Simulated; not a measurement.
# Ag2ClF (ordered alloy on rocksalt lattice): testing the settings of optics runs, part 2 of 2

Which of these optics inputs for Ag2ClF (ordered alloy on rocksalt lattice) end well? Each is run as it stands.

Plane waves, PAW; the settings change from run to run, as each input shows. The steps go on from the part before.

### 3 Input 2

The input, input.yaml:

```yaml
crystal:
  lattice:
    - [1.943322586, 1.1219778181, 5.3283098872]
    - [-1.943322586, 1.1219778181, 5.3283098872]
    - [0.0, -2.2439556363, 5.3283098872]
  atoms:
    - { symbol: F, position: [1.0, 0.0, 0.0] }
    - { symbol: Cl, position: [0.5, 0.5, 0.5] }
    - { symbol: Ag, position: [0.2656404801, 0.2656404801, 0.2656404801] }
    - { symbol: Ag, position: [0.7343595199, 0.7343595199, 0.7343595199] }
kpoints:
  mp_grid: { grid: [4, 4, 4] }
hamiltonian:
  xc: pbesol
scf:
  occupations: { method: fermi_dirac, width: 0.02 }
output:
  optics:
    e_range: [2, 20]
    de: 0.05
    sigma: 0.05
    scissors: 0
    scheme: gaussian
    drude_damping: 0.02
    bands: { spectra_wanted_up_to: 20 }
```

Started as:

```
dft run input.yaml --threads 4 --pin off --max-ram 3686MiB --backend cpu --events-out ev --progress --plain --runs-dir out
```

Output:

```text
Warning: RAYON_NUM_THREADS=4 ignored (pool sized by the plan → 4); use --threads N
basis.fft_grid_basis auto: the FFT boxes are laid along the combinations [[1, 0, -1], [0, 1, -1], [0, 0, 1]] of the cell's own vectors, 3.887, 3.887 and 5.782 Å long. The dense box has 27×27×40 points. Along the cell's own vectors, as sized, it would have 40×40×40, 2.19 times as many. Of the 12 symmetry operations that the crystal satisfies within crystal.symmetry.tolerance (time reversal apart; of a slab, those that keep its plane) the dense box along the cell's own vectors carries 12, and the one as laid loses 8 of those. basis.fft_grid_basis: typed keeps the cell's own vectors: state it where this run's energies or levels are differenced outside the engine with another run's, or held beside a run that keeps those vectors.
Engine: dft, aarch64-unknown-linux-gnu
Pseudopotentials: kind: paw
Pseudopotential: F, paw, valence charge 7, recommended cutoff 420 eV (normal), F.paw
Pseudopotential: Cl, paw, valence charge 7, recommended cutoff 420 eV (normal), Cl.paw
Pseudopotential: Ag, paw, valence charge 19, recommended cutoff 420 eV (normal), Ag.paw
Functional definition: PBEsol
  exchange = pbesol_x
  correlation = pbesol_c
Crystal: 4 atoms, lattice volume = 69.706 Å³
Basis set: ecut = 420 eV, 1385 PW (Γ), FFT grids on a1−a3, a2−a3, a3
Bands: 32, of which v1, the nominal top of the filled ones, is band 26 counted from 1 (25 counted from 0)
Symmetry: 12 space group operations
Space group: R-3m (ITA 166), of the structure as read, at distance tolerance 4.1e-5 Å
k-points: 13 of 64
Non-local potential: F, projectors of the file, l = 0: 2, l = 1: 2, l = 2: 1
Non-local potential: Cl, projectors of the file, l = 0: 2, l = 1: 2, l = 2: 2
Non-local potential: Ag, projectors of the file, l = 0: 3, l = 1: 2, l = 2: 2, l = 3: 1
PAW form: soft (Blöchl's): semilocal exchange-correlation on the pseudo side does not see the compensation charge
PAW frozen core: F, regenerated for the run's functional, and the local potential with it (the file was generated under x = pbe(κ = 0.804, μ = 0.2195149727645171), c = pbe(β = 0.06672455060314922))
PAW frozen core: Cl, regenerated for the run's functional, and the local potential with it (the file was generated under x = pbe(κ = 0.804, μ = 0.2195149727645171), c = pbe(β = 0.06672455060314922))
PAW frozen core: Ag, regenerated for the run's functional, and the local potential with it (the file was generated under x = pbe(κ = 0.804, μ = 0.2195149727645171), c = pbe(β = 0.06672455060314922))
PAW one-centre angular grid: F, 110 points (default); XC on 64 Gauss nodes
PAW one-centre angular grid: Cl, 110 points (default); XC on 64 Gauss nodes
PAW one-centre angular grid: Ag, 590 points (default); XC on 64 Gauss nodes
Initial density: superposition of atomic densities (neutral atoms: chi_scale 0, normalization atom), corrected by the library's trained network
Initial wavefunctions: pseudopotential atomic-orbital guess
Functional: x = pbesol(κ = 0.804, μ = 0.12345679012345678), c = pbesol(β = 0.046)
SCF iter   1: F=—  HF=-16905.426032 eV  |F-HF|=—  |Δ(HF+E_count)|=         —  Δρ=1.18e-2  dr2=8.16e-2  ethr=1.77e-3  ⟨swp⟩=5.5  Hψ=1566  notcnv=0  defer=1
preconditioner: auto → LDOS  [insulator: Δε(μ)=0.629 eV  Ē_g=11.036 eV  σ=0.020 eV  W_gap=0.62  n_scr=22 (ndim 8)  ℏωp=26.7 eV  f_vac=0.027  D(μ)=1.09/eV (n_scr^D=2)  ε∞_Penn≈6.8  β→1.0]
SCF iter   2: F=—  HF=-16905.446444 eV  |F-HF|=—  |Δ(HF+E_count)|=   2.04e-2  Δρ=1.61e-2  dr2=1.33e-1  ethr=1.57e-4  ⟨swp⟩=2.4  Hψ=923  notcnv=0  defer=19
SCF iter   3: F=—  HF=-16905.402753 eV  |F-HF|=—  |Δ(HF+E_count)|=   4.37e-2  Δρ=1.26e-3  dr2=1.10e-3  ethr=1.57e-4  ⟨swp⟩=2.2  Hψ=759  notcnv=0  defer=19
SCF iter   4: F=—  HF=-16905.402410 eV  |F-HF|=—  |Δ(HF+E_count)|=   3.43e-4  Δρ=3.13e-4  dr2=1.03e-4  ethr=2.11e-6  ⟨swp⟩=2.1  Hψ=733  notcnv=0  defer=19
SCF iter   5: F=—  HF=-16905.402383 eV  |F-HF|=—  |Δ(HF+E_count)|=   2.71e-5  Δρ=1.02e-4  dr2=1.11e-5  ethr=1.97e-7  ⟨swp⟩=2.2  Hψ=596  notcnv=0  defer=19
SCF iter   6: F=—  HF=-16905.402362 eV  |F-HF|=—  |Δ(HF+E_count)|=   2.05e-5  Δρ=3.49e-5  dr2=9.87e-7  ethr=2.14e-8  ⟨swp⟩=2.1  Hψ=547  notcnv=0  defer=19
SCF iter   7: F=—  HF=-16905.402373 eV  |F-HF|=—  |Δ(HF+E_count)|=   1.11e-5  Δρ=5.98e-6  dr2=2.03e-8  ethr=1.90e-9  ⟨swp⟩=2.1  Hψ=552  notcnv=0  defer=19
SCF iter   8: F=—  HF=-16905.402373 eV  |F-HF|=—  |Δ(HF+E_count)|=   2.89e-9  Δρ=1.21e-6  dr2=6.75e-10  ethr=3.90e-11  ⟨swp⟩=2.0  Hψ=601  notcnv=0  defer=19
SCF iter   9: F=—  HF=-16905.402373 eV  |F-HF|=—  |Δ(HF+E_count)|=  1.78e-10  Δρ=1.65e-7  dr2=1.48e-11  ethr=1.30e-12  ⟨swp⟩=2.0  Hψ=624  notcnv=0  defer=19
SCF iter  10: F=-16905.402373 eV  HF=-16905.402373 eV  |F-HF|=3.64e-12  |Δ(HF+E_count)|=  3.64e-12  Δρ=2.00e-8  dr2=2.62e-13  ethr=1.00e-12  ⟨swp⟩=6.2  Hψ=1141  notcnv=0
SCF 1 converged in 10 iterations: F = -16905.402373 eV  dr2 = 2.62e-13
NSCF: frozen V_eff on 13 k-points
Optics k sum: 0 of 13 k-points
[...]
output.optics: what the bands over the 63 summed would add to eps1, eps2 and the energy-loss function is held between a lower and an upper bound (9 Lanczos steps). eps1, eps2 and their loss function (loss_summed_bands) are given on every row as the summed bands alone make them. Along an axis, on a row where the two bounds hold the loss function to about 1 % of the greater of itself and 0.5 % of |1/eps|, its cell (loss_completed) is given, with the completed eps1 and eps2 that it is formed of (a cell that is left empty reads nan in the table and null in the record). The two bounds hold it so along every axis on all 361 rows up to 20.000 eV. The run works to bound the rows up to 20.000 eV and no higher ones: a peak of the loss function over that energy may be left empty with no warning. To have the run work for it, set output.optics.bands.spectra_wanted_up_to to a higher energy. perfect_screening_sum, loss_f_sum_n_eff and, beside carriers, perfect_screening_limit are those of loss_summed_bands: over the bounded function the two sums would run over rows that are not all bounded, and lack what the bands left out lay past the top of the energy grid. Bounded is said of the bands left out alone, which are those that the basis at basis.ecutwfc holds: it says nothing of that cutoff, of the k-point mesh, of what the sum inside its cells errs by (eps2_relative_error), of the factors of all_electron_strengths, nor of how far the SCF is converged. The bands left out are taken at the k-points, and what their mean over the points' cells stands off that by is in neither bound: the run's estimate of it, which the test of a row counts in, is 0.12 % of |eps| at the most among the values given; where the mean stood off by over 0.5 % the points' spread read 0.1 to 3 times that
SCF converged after 10 iterations
Free energy (F): -16905.402373 eV
Harris-Foulkes:  -16905.402373 eV  (|F-HF|=3.64e-12)
Internal energy: -16905.400896 eV  (E = F + TS)
E sigma→0 (E₀):  -16905.401635 eV
Entropy (-TS):   -0.001477 eV (-0.369 meV/atom)
Fermi energy:    9.012947 eV
--- Per-component energies (eV) ---
  E_band       = -683.510368
  E_kinetic    = 1420.642257
  E_local      = -6437.138544  (includes V_loc(G=0)·N_el)
  E_nonlocal   = 276.296059
  E_hartree    = 2818.404265
  E_xc         = -546.775102
  E_vxc        = -684.599801  (∫ρ·V_xc dr)
  E_paw        = -8511.037540  (= ΣΔE_a)
  E_vpaw       = -895.521492  (= ΣTr[D̂ρ^β])
  E_aug_tail   = 0.002614  (compensation charges beyond the density's cutoff)
  E_ewald      = -5926.561258
  E_core_change = 0.766353  (= ΣΔE_core)
  E_smearing   = -0.001477  (= −TS)
  E_closure    = 0.000000  (closes the sum)
  Σ components = -16905.402373   (vs F -16905.402373, Δ=0.00e0)
--- Band table (eV; the first three rows and the last of 13) ---
  k-point 0: bands = ["-80.5338", "-80.5310", "-44.1368", "-44.1119", "-44.0776", "-44.0776", "-44.0669", "-44.0669", "-12.8731", "-5.9562", "3.7217", "4.1285", "4.1285", "6.2382", "6.2382", "6.2899", "6.2899", "6.4634", "6.9904", "6.9904", "6.9985", "7.4352", "7.4352", "7.4408", "8.6877", "9.0030", "9.0030", "13.4782", "16.7078", "17.2009", "17.2009", "20.7367"]
  k-point 1: bands = ["-80.5334", "-80.5313", "-44.1340", "-44.1161", "-44.0785", "-44.0768", "-44.0686", "-44.0666", "-12.8540", "-5.8393", "4.0176", "4.3005", "4.4787", "4.8158", "5.5029", "5.5868", "6.5749", "6.7674", "7.0532", "7.1708", "7.1922", "7.3841", "7.5667", "7.8174", "7.9586", "8.7338", "10.7737", "14.4401", "15.2007", "17.5723", "17.8947", "18.8034"]
  k-point 2: bands = ["-80.5328", "-80.5319", "-44.1290", "-44.1223", "-44.0794", "-44.0762", "-44.0703", "-44.0664", "-12.8353", "-5.7117", "4.1294", "4.3247", "4.4939", "4.8286", "5.0424", "5.1877", "6.5390", "6.7907", "6.9305", "7.2354", "7.2630", "7.2869", "7.7114", "7.7748", "7.9602", "8.5241", "12.2825", "14.1953", "15.7803", "16.3761", "17.6961", "17.7762"]
  k-point 12: bands = ["-80.5338", "-80.5311", "-44.1350", "-44.1136", "-44.0773", "-44.0773", "-44.0672", "-44.0672", "-12.8707", "-5.9594", "4.3777", "4.3777", "4.5925", "4.7688", "5.4456", "5.4456", "6.4707", "6.4707", "7.0178", "7.1556", "7.1780", "7.1780", "7.9618", "7.9618", "8.5408", "8.5408", "11.0042", "12.0376", "18.5979", "18.5979", "18.7765", "19.6654"]
```

Wall time 40 s (4 threads of Arm Neoverse V2, shared host); peak memory 0.67 GiB.

optics.tsv begins:

```
# eps2_relative_error = 0.0030
# drude_weight_relative_error = 0.1492
# drude_damping_ev = 2e-2
# drude_plasma_energy_squared_ev2(xx yy zz xy xz yz) = 0.668902 0.668902 0.695644 -0.000000 0.000000 -0.000000
# drude_plasma_energy_ev(xx yy zz) = 0.817865 0.817865 0.834053
# f_sum_n_eff(xx yy zz) = 26.120810 26.120810 25.914513 of n_electrons = 52.000000
# n_bands = 63
# n_bands_set_by = photon_energy
# valid_up_to_ev = 31.783961
```

The dielectric function from optics.tsv (yy equals xx), one row in 23 (narrow peaks fall between the rows):

```csv
E (eV),ε₂ xx,ε₂ zz,ε₁ xx,ε₁ zz
2.00,1.67,3.05,7.22,7.12
3.15,2.87,3.45,5.62,5.18
4.30,5.05,3.15,4.75,3.76
5.45,3.90,3.17,2.82,4.39
6.60,3.39,3.52,3.39,3.81
7.75,3.76,4.10,2.38,2.97
8.90,4.09,4.99,1.59,1.99
10.05,3.05,3.54,0.35,0.24
11.20,2.09,2.26,0.27,0.12
12.35,2.14,2.05,0.72,0.48
13.50,1.80,1.69,0.05,-0.13
14.65,1.61,1.58,0.27,0.25
15.80,1.33,1.33,0.29,0.39
16.95,0.95,1.22,0.45,0.57
18.10,0.82,0.92,0.74,0.42
19.25,1.03,0.84,0.79,0.57
```

Tallest peaks of ε₂ (mean of the periodic axes): 4.4 at 4.25 eV, 4.3 at 4.90 eV, 4.5 at 9.10 eV. The bands are partly filled, so the low end hangs on the mesh and the damping.

### 4 How the runs ended

This closing draws on all 2 parts.

| input | settings | ended | result | time |
| --- | --- | --- | --- | --- |
| 1 | LDA, 6×6×6, gaussian width 0.25 eV, scissors 0 eV | converged | tallest peak of ε₂: 4.4 at 4.25 eV (complete to 7.7 eV) (the range starts at 0.5 eV, above the onset) | 38 s |
| 2 | PBEsol, 4×4×4, gaussian width 0.05 eV, scissors 0 eV | converged | tallest peak of ε₂: 4.5 at 9.10 eV (the range starts at 2.0 eV, above the onset) | 40 s |

2 converged. These numbers test the settings; they aren't properties of the solid.
